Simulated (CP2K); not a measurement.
# C2H7GaO2 (SMILES COC[O][GaH2]) at GFN2-xTB

What is the vertical ionisation energy of C2H7GaO2 at GFN2-xTB? The job is set up through an ASE script.

Program for the calculation: CP2K 2026.2.

4 further runs of the same task are left out: 2 that didn't finish, 2 set aside as unsound or not needed.

### Step 1. The system as given

The species is C2H7GaO2 (12 atoms), meant as a singlet with charge 0. SMILES: `COC[O][GaH2]`. The shape comes from GFN2-xTB, which is rough for such elements, and wasn't checked as a minimum. This is one conformer, not always the lowest.

Bond lengths: C1–O2 1.416 Å, O2–C3 1.438 Å, C3–O4 1.362 Å, O2–Ga5 2.190 Å, O4–Ga5 1.831 Å, C1–H6 1.094 Å, C1–H7 1.094 Å, C1–H8 1.088 Å, C3–H9 1.103 Å, C3–H10 1.103 Å, Ga5–H11 1.548 Å, Ga5–H12 1.547 Å. Some angles: C1–O2–C3 115.5°, C1–O2–Ga5 159.6°, C3–O2–Ga5 84.8°, O2–C3–O4 105.7°, C3–O4–Ga5 102.6°, O2–Ga5–O4 66.8°, O2–C1–H6 110.4°, O2–C1–H7 110.4°, O2–C1–H8 106.9°, O2–C3–H9 109.1°.

### Step 2. Energy and gradient at GFN2-xTB

Input file calc.py:

```python
import numpy as np
from ase import Atoms
from ase.calculators.cp2k import CP2K

atoms = Atoms(['C', 'O', 'C', 'O', 'Ga', 'H', 'H', 'H', 'H', 'H', 'H', 'H'],
              positions=[(-1.227570, -0.129280, 1.133930),
                         (-0.243610, 0.132380, 0.150150),
                         (0.592360, -0.983400, -0.202620),
                         (1.460150, -0.512670, -1.140780),
                         (0.977250, 1.247090, -1.285730),
                         (-0.756560, -0.437350, 2.072620),
                         (-1.909160, -0.914410, 0.792590),
                         (-1.778220, 0.796610, 1.285880),
                         (-0.038930, -1.797530, -0.595710),
                         (1.113580, -1.344130, 0.699550),
                         (1.778530, 2.289840, -0.468870),
                         (0.032170, 1.652850, -2.441020)])
atoms.set_cell([13.7, 14.1, 14.5])
atoms.center()
inp = """
&FORCE_EVAL
    METHOD QS
    &DFT
        CHARGE 0
        MULTIPLICITY 1
        &QS
            METHOD XTB
            EPS_DEFAULT 1.0E-10
            &XTB
                GFN_TYPE TBLITE
                &TBLITE
                    METHOD GFN2
                &END TBLITE
                CHECK_ATOMIC_CHARGES F
            &END XTB
        &END QS
        &POISSON
            PERIODIC NONE
            POISSON_SOLVER ANALYTIC
        &END POISSON
        &SCF
            SCF_GUESS ATOMIC
            EPS_SCF 1.0E-07
            MAX_SCF 150
            ADDED_MOS 2
            &DIAGONALIZATION
                ALGORITHM STANDARD
            &END DIAGONALIZATION
            &MIXING
                METHOD DIRECT_P_MIXING
                ALPHA 0.4
            &END MIXING
            &SMEAR ON
                METHOD FERMI_DIRAC
                ELECTRONIC_TEMPERATURE [K] 300
            &END SMEAR
        &END SCF
        &PRINT
            &MOMENTS
                PERIODIC F
                REFERENCE COM
                MAX_MOMENT 1
            &END MOMENTS
            &MO ON
                ENERGIES T
                OCCUPATION_NUMBERS T
                NDIGITS 6
                &EACH
                    QS_SCF 0
                &END EACH
                ADD_LAST NUMERIC
            &END MO
            &HIRSHFELD OFF
            &END HIRSHFELD
        &END PRINT
    &END DFT
    &SUBSYS
    &END SUBSYS
&END FORCE_EVAL
"""
cp2k = CP2K(command="cp2k.psmp -s", label="mol", inp=inp, basis_set=None, basis_set_file=None, potential_file=None, pseudo_potential=None, xc=None, cutoff=None, max_scf=None, charge=None, uks=False,
            force_eval_method=None, print_level="LOW", poisson_solver=None, stress_tensor=False)
atoms.calc = cp2k
e = atoms.get_potential_energy()
f = atoms.get_forces()
print(f"energy = {e:.6f} eV")
print("forces (eV/angstrom):")
for s, v in zip(atoms.get_chemical_symbols(), f):
    print(f"{s:2s} {v[0]:10.5f} {v[1]:10.5f} {v[2]:10.5f}")
```

Run with:

```console
$ OMP_NUM_THREADS=1 python calc.py
```

Log:

```text
energy = -468.143863 eV
forces (eV/angstrom):
C     0.01066   -0.00380    0.00781
O    -0.00580    0.01715    0.00343
C     0.01547   -0.00511   -0.01622
O    -0.00032   -0.00722    0.00748
Ga    0.00038    0.00646    0.00118
H    -0.00376   -0.00207   -0.00236
H    -0.00112    0.00336   -0.00290
H    -0.00641    0.00329    0.00073
H    -0.00908   -0.00902   -0.00618
H     0.00562   -0.00432    0.01246
H    -0.00279    0.00021   -0.00192
H    -0.00286    0.00106   -0.00349
```

mol.out:

```text
CP2K| version string:                                       CP2K version 2026.2
 CP2K| Input file name                                                   mol.inp

[... 19 lines left out ...]
 *** WARNING in qs_kind_types.F:2330 :: Information provided in the input ***
[... 65 lines left out ...]
  Step     Update method      Time    Convergence         Total energy    Change
[... 20 lines left out ...]
  Repulsive potential energy:                                   0.11506779829827
[... 2 lines left out ...]
  Non-self consistent dispersion energy:                        0.00001010242004
[... 4 lines left out ...]
  Total energy:                                               -17.20397114274920
[... 3 lines left out ...]
 TB_DIPOLE| Ref. Point [Bohr]      14.18368929      13.82148894      12.72588070
[... 2 lines left out ...]
 TB_DIPOLE| Derivative [a.u.]       0.00000000       0.00000000       0.00000000
[... 39 lines left out ...]
 -------------------------------------------------------------------------------
```

It took 0.82 s on 1 thread of Arm Neoverse V1, shared host.

### Step 3. The doublet cation at the same level

Input file run.py:

```python
import numpy as np
from ase import Atoms
from ase.calculators.cp2k import CP2K

atoms = Atoms(['C', 'O', 'C', 'O', 'Ga', 'H', 'H', 'H', 'H', 'H', 'H', 'H'],
              positions=[(-1.227570, -0.129280, 1.133930),
                         (-0.243610, 0.132380, 0.150150),
                         (0.592360, -0.983400, -0.202620),
                         (1.460150, -0.512670, -1.140780),
                         (0.977250, 1.247090, -1.285730),
                         (-0.756560, -0.437350, 2.072620),
                         (-1.909160, -0.914410, 0.792590),
                         (-1.778220, 0.796610, 1.285880),
                         (-0.038930, -1.797530, -0.595710),
                         (1.113580, -1.344130, 0.699550),
                         (1.778530, 2.289840, -0.468870),
                         (0.032170, 1.652850, -2.441020)])
atoms.set_cell([13.7, 14.1, 14.5])
atoms.center()
inp = """
&FORCE_EVAL
    METHOD QS
    &DFT
        CHARGE 1
        MULTIPLICITY 2
        UNRESTRICTED_KOHN_SHAM T
        # Quickstep
        &QS
            METHOD XTB
            EPS_DEFAULT 1.0E-10
            &XTB
                GFN_TYPE TBLITE
                &TBLITE
                    METHOD GFN2
                &END TBLITE
                CHECK_ATOMIC_CHARGES F
            &END XTB
        &END QS
        &POISSON
            PERIODIC NONE
            POISSON_SOLVER ANALYTIC
        &END POISSON
        &SCF
            SCF_GUESS ATOMIC
            EPS_SCF 1.0E-07
            MAX_SCF 150
            ADDED_MOS 4
            &DIAGONALIZATION
                ALGORITHM STANDARD
            &END DIAGONALIZATION
            &MIXING
                METHOD DIRECT_P_MIXING
                ALPHA 0.4
            &END MIXING
            &SMEAR ON
                METHOD FERMI_DIRAC
                ELECTRONIC_TEMPERATURE [K] 300
            &END SMEAR
        &END SCF
        &PRINT
            &MOMENTS
                PERIODIC F
                REFERENCE COM
                MAX_MOMENT 1
            &END MOMENTS
            &MO ON
                ENERGIES T
                OCCUPATION_NUMBERS T
                NDIGITS 6
                &EACH
                    QS_SCF 0
                &END EACH
                ADD_LAST NUMERIC
            &END MO
            &HIRSHFELD OFF
            &END HIRSHFELD
        &END PRINT
    &END DFT
    &SUBSYS
    &END SUBSYS
&END FORCE_EVAL
"""
cp2k = CP2K(command="cp2k.psmp -s", label="job", inp=inp, basis_set=None, basis_set_file=None, potential_file=None, pseudo_potential=None, xc=None, cutoff=None, max_scf=None, charge=None, uks=False,
            force_eval_method=None, print_level="LOW", poisson_solver=None, stress_tensor=False)
atoms.calc = cp2k
e = atoms.get_potential_energy()
f = atoms.get_forces()
print(f"energy = {e:.6f} eV")
print("forces (eV/angstrom):")
for s, v in zip(atoms.get_chemical_symbols(), f):
    print(f"{s:2s} {v[0]:10.5f} {v[1]:10.5f} {v[2]:10.5f}")
```

Run with:

```console
$ OMP_NUM_THREADS=1 python run.py
```

Log:

```text
energy = -454.346519 eV
forces (eV/angstrom):
C    -0.23420    0.00222    0.21738
O     0.50232   -0.30807   -0.30792
C     0.03913    0.82348   -0.34987
O    -0.38149   -0.15243    0.42136
Ga   -0.02101   -0.05500    0.00900
H    -0.04893    0.01814    0.01244
H    -0.02878    0.02997    0.03331
H    -0.03907    0.01046    0.02710
H     0.05485   -0.19721   -0.06742
H     0.13504   -0.17017    0.02480
H     0.16637    0.05402    0.16731
H    -0.14423   -0.05542   -0.18748
```

job.out:

```text
CP2K| version string:                                       CP2K version 2026.2
 CP2K| Input file name                                                   job.inp

[... 19 lines left out ...]
 *** WARNING in qs_kind_types.F:2330 :: Information provided in the input ***
[... 73 lines left out ...]
  Step     Update method      Time    Convergence         Total energy    Change
[... 24 lines left out ...]
  Repulsive potential energy:                                   0.11506779829827
[... 2 lines left out ...]
  Non-self consistent dispersion energy:                        0.00001010242004
[... 4 lines left out ...]
  Total energy:                                               -16.69692805891225
[... 3 lines left out ...]
 TB_DIPOLE| Ref. Point [Bohr]      14.18368929      13.82148894      12.72588070
[... 2 lines left out ...]
 TB_DIPOLE| Derivative [a.u.]       0.00000000       0.00000000       0.00000000
[... 49 lines left out ...]
 -------------------------------------------------------------------------------
```

It took 0.84 s on 1 thread of Arm Neoverse V1, shared host.

### Step 4. What came out

At GFN2-xTB:

```
                                                   quantity         value
                             singlet C2H7GaO2: total energy  -17.20397 Eh
singlet C2H7GaO2: dipole moment (from atomic charges alone)        3.75 D
                              singlet C2H7GaO2: HOMO energy     -11.13 eV
                              singlet C2H7GaO2: LUMO energy      -5.00 eV
                            singlet C2H7GaO2: HOMO–LUMO gap       6.13 eV
                               doublet cation: total energy  -16.69693 Eh
         doublet cation: HOMO energy (highest over α and β)     -16.78 eV
          doublet cation: LUMO energy (lowest over α and β)     -16.43 eV
         vertical ionisation energy (to the doublet cation)     13.797 eV
```

**Reading.** Removing an electron at fixed nuclei costs 13.80 eV (1331 kJ/mol). No empirical shift is applied, and without it xTB methods put this difference several eV too high. The dipole (singlet C2H7GaO2) comes from point charges on the atoms alone, without atomic dipoles, so it is partial.
